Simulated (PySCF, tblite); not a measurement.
# C₅H₁₁BrGeSi: geometry, infrared bands and NMR shifts

Wanted: the infrared bands and NMR shifts of C₅H₁₁BrGeSi (`C=C(Br)[C](=C)[GeH2][CH2][SiH3]`), by calculation.

The runs use tblite 0.8.0 and PySCF 2.14.0, with density-fitted response routines of our own; the level of theory stands in each step. All values are computed, except where a source is named. Atoms count from 0, in the outputs and in this text.

## 1. The molecule as given

19 atoms, charge 0, multiplicity 1; geometry from: force field or distance geometry start.

Bonds of the start (Å): C0–C1 1.32, C1–Br2 1.93, C1–C3 1.49, C3–C4 1.35, C3–Ge5 1.92, Ge5–C6 1.95, C6–Si7 1.87, C0–H8 1.08, C0–H9 1.08, C4–H10 1.08, C4–H11 1.08, Ge5–H12 1.55, Ge5–H13 1.55, C6–H14 1.10, C6–H15 1.10, Si7–H16 1.47, Si7–H17 1.47, Si7–H18 1.48.

## 2. Optimising the geometry with GFN2-xTB

Job settings and geometry (Å):

```
{"job": {"kind": "relax", "xc": "GFN2-xTB", "basis": "xTB"}, "charge": 0, "multiplicity": 1}
C     -2.079700    -0.320500    -1.219900
C     -1.831200    -0.672700     0.028400
Br    -2.490300    -2.377700     0.637100
C     -1.029600     0.190300     0.942100
C     -1.169700     0.095200     2.281800
Ge     0.266500     1.436700     0.255900
C      1.481700     0.526300    -0.964600
Si     2.325800    -0.883600    -0.067600
H     -1.753700     0.626000    -1.622600
H     -2.666700    -0.970500    -1.860200
H     -1.887100    -0.576700     2.727100
H     -0.578200     0.713800     2.935000
H     -0.460500     2.582200    -0.483400
H      1.097800     2.040900     1.422900
H      0.905200     0.135000    -1.821800
H      2.244600     1.239300    -1.311600
H      3.064000    -0.363000     1.087600
H      3.246800    -1.567000    -0.991700
H      1.304500    -1.844800     0.395300
```

Run with:

```
$ OMP_NUM_THREADS=1 python probes_run.py task.json out
```

This one command runs all jobs of the session in turn.

Standard output:

```text
step      E/eV     max force
  0    -652.27944    2.015
  1    -652.35692    1.144
  2    -652.38213    0.400
  3    -652.39368    0.318
  4    -652.41529    0.351
  5    -652.42110    0.269
  6    -652.42787    0.198
  7    -652.43129    0.151
  8    -652.43511    0.173
  9    -652.43735    0.149
 10    -652.43888    0.110
 11    -652.43993    0.080
 12    -652.44083    0.062
 13    -652.44159    0.063
 14    -652.44218    0.051
 15    -652.44261    0.043
 16    -652.44300    0.053
 17    -652.44340    0.052
 18    -652.44377    0.049
 19    -652.44413    0.052
 20    -652.44449    0.049
 21    -652.44488    0.060
 22    -652.44528    0.045
 23    -652.44565    0.049
 24    -652.44597    0.049
 25    -652.44629    0.065
 26    -652.44659    0.057
 27    -652.44683    0.036
 28    -652.44702    0.030
 29    -652.44719    0.036
 30    -652.44735    0.044
 31    -652.44749    0.032
 32    -652.44761    0.030
 33    -652.44773    0.023
 34    -652.44785    0.032
 35    -652.44797    0.033
 36    -652.44805    0.022
 37    -652.44812    0.020
 38    -652.44820    0.022
 39    -652.44828    0.022
 40    -652.44834    0.016
 41    -652.44837    0.015
 42    -652.44841    0.013
 43    -652.44845    0.020
 44    -652.44851    0.022
 45    -652.44857    0.020
 46    -652.44861    0.015
 47    -652.44865    0.018
 48    -652.44870    0.029
 49    -652.44878    0.034
 50    -652.44889    0.028
 51    -652.44904    0.040
 52    -652.44923    0.046
 53    -652.44946    0.048
 54    -652.44966    0.053
 55    -652.44983    0.037
 56    -652.44999    0.031
 57    -652.45017    0.034
 58    -652.45037    0.043
 59    -652.45055    0.040
 60    -652.45070    0.029
 61    -652.45082    0.034
 62    -652.45092    0.029
 63    -652.45100    0.025
 64    -652.45106    0.015
 65    -652.45111    0.018
 66    -652.45116    0.021
 67    -652.45123    0.027
 68    -652.45129    0.019
 69    -652.45132    0.010
 70    -652.45134    0.012
 71    -652.45136    0.015
 72    -652.45139    0.015
 73    -652.45142    0.013
 74    -652.45144    0.014
 75    -652.45147    0.013
 76    -652.45149    0.013
 77    -652.45152    0.013
 78    -652.45155    0.012
 79    -652.45158    0.013
 80    -652.45162    0.014
 81    -652.45165    0.013
 82    -652.45168    0.013
 83    -652.45171    0.017
 84    -652.45177    0.027
 85    -652.45183    0.027
 86    -652.45187    0.016
 87    -652.45190    0.012
 88    -652.45192    0.010
 89    -652.45195    0.016
 90    -652.45198    0.016
 91    -652.45201    0.012
 92    -652.45204    0.014
 93    -652.45206    0.013
 94    -652.45209    0.014
 95    -652.45211    0.013
 96    -652.45213    0.011
 97    -652.45214    0.010
 98    -652.45215    0.009
```

The steps of the relaxation: (not every step is listed)

| step | energy from step 0 (eV) | largest force (eV/Å) |
| --- | --- | --- |
| 0 | 0.0000 | 2.0154 |
| 1 | -0.0775 | 1.1435 |
| 2 | -0.1027 | 0.3998 |
| 3 | -0.1142 | 0.3184 |
| 4 | -0.1359 | 0.3511 |
| 5 | -0.1417 | 0.2687 |
| 6 | -0.1484 | 0.1983 |
| 7 | -0.1518 | 0.1514 |
| 8 | -0.1557 | 0.1727 |
| 16 | -0.1636 | 0.0527 |
| 24 | -0.1665 | 0.0493 |
| 32 | -0.1682 | 0.0299 |
| 40 | -0.1689 | 0.0158 |
| 48 | -0.1693 | 0.0286 |
| 56 | -0.1705 | 0.0313 |
| 64 | -0.1716 | 0.0151 |
| 72 | -0.1719 | 0.0146 |
| 80 | -0.1722 | 0.0143 |
| 88 | -0.1725 | 0.0103 |
| 93 | -0.1726 | 0.0132 |
| 94 | -0.1726 | 0.0142 |
| 95 | -0.1727 | 0.0130 |
| 96 | -0.1727 | 0.0107 |
| 97 | -0.1727 | 0.0100 |
| 98 | -0.1727 | 0.0095 |

Close pairs (by a distance rule), those that changed most:

```
   bond  before (Å)  after (Å)  change (Å)
 C3–Ge5       1.925      1.975      +0.050
Ge5–H13       1.555      1.506      -0.049
  C1–C3       1.491      1.448      -0.043
 C6–Si7       1.872      1.902      +0.030
Ge5–H12       1.545      1.517      -0.028
 Ge5–C6       1.948      1.973      +0.025
  C3–C4       1.350      1.331      -0.019
 C6–H14       1.105      1.089      -0.015
```

The next job starts from the end point, and lists it.

## 3. Harmonic vibrations with GFN2-xTB

Job settings and geometry (Å):

```
{"job": {"kind": "ir", "xc": "GFN2-xTB", "basis": "xTB"}, "charge": 0, "multiplicity": 1}
C     -2.044165    -0.361470    -1.220121
C     -1.882258    -0.607568     0.073892
Br    -2.791341    -2.147893     0.797183
C     -1.074787     0.179727     0.982172
C     -1.109024     0.031368     2.304536
Ge     0.198811     1.467654     0.195440
C      1.531102     0.564747    -0.946262
Si     2.341283    -0.926451    -0.087329
H     -1.572445     0.493294    -1.679784
H     -2.661105    -0.977308    -1.851211
H     -1.749967    -0.681389     2.802542
H     -0.491906     0.643241     2.942514
H     -0.533900     2.547125    -0.578188
H      0.853605     2.157226     1.363232
H      1.053464     0.236407    -1.868703
H      2.291456     1.292152    -1.227569
H      3.010227    -0.475636     1.134545
H      3.313375    -1.515642    -1.010976
H      1.307769    -1.910335     0.243724
```

Standard output:

```text
mode    cm-1     km/mol
  1      15.1      0.77
  2      32.7      1.19
  3      51.5      0.02
  4      94.5      0.15
  5     122.7      0.11
  6     155.6      0.02
  7     183.6      1.43
  8     192.8      1.10
  9     284.7      4.35
 10     321.5      2.48
 11     343.7     15.19
 12     416.8     33.70
 13     477.4     10.44
 14     482.9      6.26
 15     492.4     13.03
 16     547.3      0.50
 17     592.8      8.54
 18     606.9     25.90
 19     631.8     19.03
 20     643.8     61.52
 21     677.4    235.05
 22     724.0    245.78
 23     728.7      4.36
 24     761.1     11.30
 25     775.8    249.16
 26     783.2    155.97
 27     796.2    450.61
 28     847.0    138.57
 29     869.4     50.69
 30     902.3     16.65
 31     908.2      9.67
 32     997.2      5.19
 33    1037.8     23.14
 34    1098.9     62.09
 35    1173.9     78.24
 36    1377.1     12.62
 37    1406.9     12.65
 38    1431.8      1.22
 39    1633.8      3.74
 40    1644.3     28.11
 41    1872.9    364.75
 42    1979.2    374.38
 43    2249.7    260.47
 44    2254.1    258.53
 45    2256.4    391.99
 46    2969.8     42.90
 47    2978.3     16.55
 48    3067.1     19.51
 49    3073.2      9.04
 50    3098.8     36.61
 51    3133.9     20.28
```

The strongest bands and the atoms that carry them (share of the mass-weighted mode):

| cm⁻¹ | km/mol | atoms |
| --- | --- | --- |
| 724 | 245.8 | H13 31 %, C6 21 %, H14 15 %, H15 13 % |
| 776 | 249.2 | H17 51 %, H16 40 % |
| 796 | 450.6 | H17 30 %, H18 27 %, Si7 16 %, H16 15 % |
| 1873 | 364.8 | H12 88 %, H13 11 % |
| 1979 | 374.4 | H13 87 %, H12 11 % |
| 2250 | 260.5 | H18 96 % |
| 2254 | 258.5 | H16 59 %, H17 38 % |
| 2256 | 392.0 | H17 59 %, H16 37 % |

## 4. Shielding tensors: PBE0/pcSseg-1

Same as in step 3 but for these lines:

```diff
@@ -1,2 +1,2 @@
-{"job": {"kind": "ir", "xc": "GFN2-xTB", "basis": "xTB"}, "charge": 0, "multiplicity": 1}
+{"job": {"kind": "nmr", "xc": "PBE0", "basis": "pcSseg-1"}, "charge": 0, "multiplicity": 1}
 C     -2.044165    -0.361470    -1.220121
```

Level: GIAO PBE0/pcSseg-1 NMR shielding, non-relativistic, gas phase.

Standard output:

```text
coarse grid: 74256 points
cycle   1  E = -5136.2077009839  dE = -1.201e+00  |g| = 1.151e+00  |ddm| = 4.333e+00
cycle   2  E = -5136.1793999489  dE =  2.830e-02  |g| = 1.022e+00  |ddm| = 1.065e+00
cycle   3  E = -5136.2918214954  dE = -1.124e-01  |g| = 1.952e-01  |ddm| = 7.247e-01
cycle   4  E = -5136.2973120449  dE = -5.491e-03  |g| = 7.852e-02  |ddm| = 2.113e-01
cycle   5  E = -5136.2987257934  dE = -1.414e-03  |g| = 1.870e-02  |ddm| = 8.874e-02
cycle   6  E = -5136.2988030011  dE = -7.721e-05  |g| = 4.102e-03  |ddm| = 1.931e-02
cycle   7  E = -5136.2988069497  dE = -3.949e-06  |g| = 1.200e-03  |ddm| = 4.867e-03
final grid: 153176 points
cycle   8  E = -5136.2988175345  dE =  3.422e-07  |g| = 1.746e-03  |ddm| = 4.221e-03
cycle   9  E = -5136.2988161795  dE =  1.355e-06  |g| = 2.814e-03  |ddm| = 4.315e-03
cycle  10  E = -5136.2988183063  dE = -2.127e-06  |g| = 3.171e-04  |ddm| = 2.844e-03
cycle  11  E = -5136.2988183333  dE = -2.692e-08  |g| = 3.340e-05  |ddm| = 3.270e-04
cycle  12  E = -5136.2988183335  dE = -2.119e-10  |g| = 9.010e-06  |ddm| = 3.892e-05
converged SCF energy = -5136.2988183335

GIAO shielding tensors (ppm)
atom      isotropic    diamagn.    paramagn.     s11        s22        s33       span
  0 C       58.517     255.719    -197.202    -35.906     70.918    140.539    176.445
  1 C       30.294     252.078    -221.784    -65.801     65.344     91.340    157.141
  2 Br    2042.041    3122.547   -1080.506   1467.492   1753.329   2905.303   1437.811
  3 C       37.439     262.550    -225.112    -59.840     24.195    147.961    207.801
  4 C       44.295     251.426    -207.131    -61.642     44.731    149.796    211.439
  5 Ge    1446.313    2756.797   -1310.484   1338.750   1449.674   1550.516    211.766
  6 C      198.476     255.646     -57.170    189.751    198.464    207.212     17.461
  7 Si     422.988     879.862    -456.873    401.392    404.821    462.752     61.360
  8 H       25.907      33.448      -7.541     22.384     24.905     30.432      8.049
  9 H       25.720      29.589      -3.869     21.837     24.380     30.944      9.107
 10 H       24.944      30.764      -5.820     22.075     22.737     30.020      7.945
 11 H       25.612      31.380      -5.769     22.528     23.548     30.759      8.230
 12 H       26.722      29.882      -3.160     20.603     21.510     38.052     17.448
 13 H       27.576      31.191      -3.615     21.243     22.700     38.786     17.544
 14 H       31.470      32.994      -1.525     25.928     29.365     39.115     13.187
 15 H       31.810      30.192       1.618     25.696     28.304     41.432     15.736
 16 H       27.917      29.661      -1.744     24.378     26.080     33.292      8.913
 17 H       27.615      28.665      -1.050     23.833     24.816     34.196     10.363
 18 H       27.929      30.186      -2.257     22.831     28.876     32.080      9.249
```

It took 2 min on 1 thread of Arm Neoverse N1, shared host; peak memory 1.1 GiB.

Shifts follow as δ = σ(reference) − σ, with reference shieldings (ppm) from runs at the same level and on the same kind of geometry: 1H TMS 31.72, 13C TMS 186.9, 29Si TMS 349.2, 73Ge GeMe4 1331, 79Br HBr 2622. The references are single molecules in the gas phase. Atoms listed in one row are averaged.

```
        atoms                                 environment  σ (ppm)  δ (ppm)
           C1             fully substituted alkene carbon     30.3    156.6
           C3             fully substituted alkene carbon     37.4    149.5
           C4                        terminal =CH2 carbon     44.3    142.6
           C0                        terminal =CH2 carbon     58.5    128.4
           C6                 sp3 CH2 bonded to Ge and Si    198.5    -11.6
          H10          hydrogen on a terminal =CH2 carbon    24.94     6.77
          H11          hydrogen on a terminal =CH2 carbon    25.61     6.11
           H9          hydrogen on a terminal =CH2 carbon    25.72     6.00
           H8          hydrogen on a terminal =CH2 carbon    25.91     5.81
     H12, H13       hydrogen on a germanium bonded to 2 C    27.15     4.57
H16, H17, H18           hydrogen on a silicon bonded to C    27.82     3.90
     H14, H15  hydrogen on an sp3 CH2 bonded to Ge and Si    31.64     0.08
          Br2                         bromine bonded to C     2042      580
          Ge5                germanium bonded to 2 C, 2 H     1446     -115
          Si7                    silicon bonded to C, 3 H    423.0    -73.8
```

Charges from the same density, by scheme (e):

```csv
atoms,Mulliken,IAO,Hirshfeld,ESP fit
C0,-0.05,-0.32,-0.10,-0.23
C1,-0.18,-0.03,0.01,-0.15
Br2,-0.13,-0.03,-0.01,-0.04
C3,-0.49,-0.23,-0.09,0.07
C4,-0.04,-0.28,-0.09,-0.39
Ge5,0.50,0.62,0.34,0.31
C6,-0.77,-0.78,-0.24,-0.40
Si7,0.51,0.61,0.30,0.43
```

Mayer bond orders: C0–C1 1.89, C1–Br2 1.06, C1–C3 0.98, C3–C4 1.95, C3–Ge5 0.78, Ge5–C6 0.97, C6–Si7 0.89.

## 5. Summary of results

```
                                                              quantity                                         value
                             strongest single infrared mode (GFN2-xTB)                          796 cm⁻¹, 451 km/mol
                                          zero-point energy (GFN2-xTB)                                 80.3 kcal/mol
                                13C shifts against TMS (PBE0/pcSseg-1)         156.6, 149.5, 142.6, 128.4, -11.6 ppm
1H shifts against TMS (PBE0/pcSseg-1, means over atoms taken as alike)  6.77, 6.11, 6.00, 5.81, 4.57, 3.90, 0.08 ppm
                               79Br shifts against HBr (PBE0/pcSseg-1)                                       580 ppm
                             73Ge shifts against GeMe4 (PBE0/pcSseg-1)                                      -115 ppm
                               29Si shifts against TMS (PBE0/pcSseg-1)                                     -73.8 ppm
```

What this shows: Over 98 steps the energy fell by 0.173 eV; of the close pairs, C3–Ge5 changed most, 1.925 to 1.975 Å. No mode is imaginary among the 51: a minimum at this level. The strongest single mode, at 796 cm⁻¹, is carried by H17, H18, Si7, H16. Unscaled tight-binding wavenumbers are off by several per cent, some by more. Its intensities can rank the bands wrongly. C1 stands next to heavy halogen, whose spin-orbit shielding this run leaves out, so the computed shift lies too far downfield, most of all for carbon beside Br or I. At PBE0/pcSseg-1: The widest tensor belongs to Br2: span 1438 ppm, with a paramagnetic part of -1081 ppm. Spin-orbit coupling is left out, which matters for shieldings and couplings at and beside the heavy atoms.
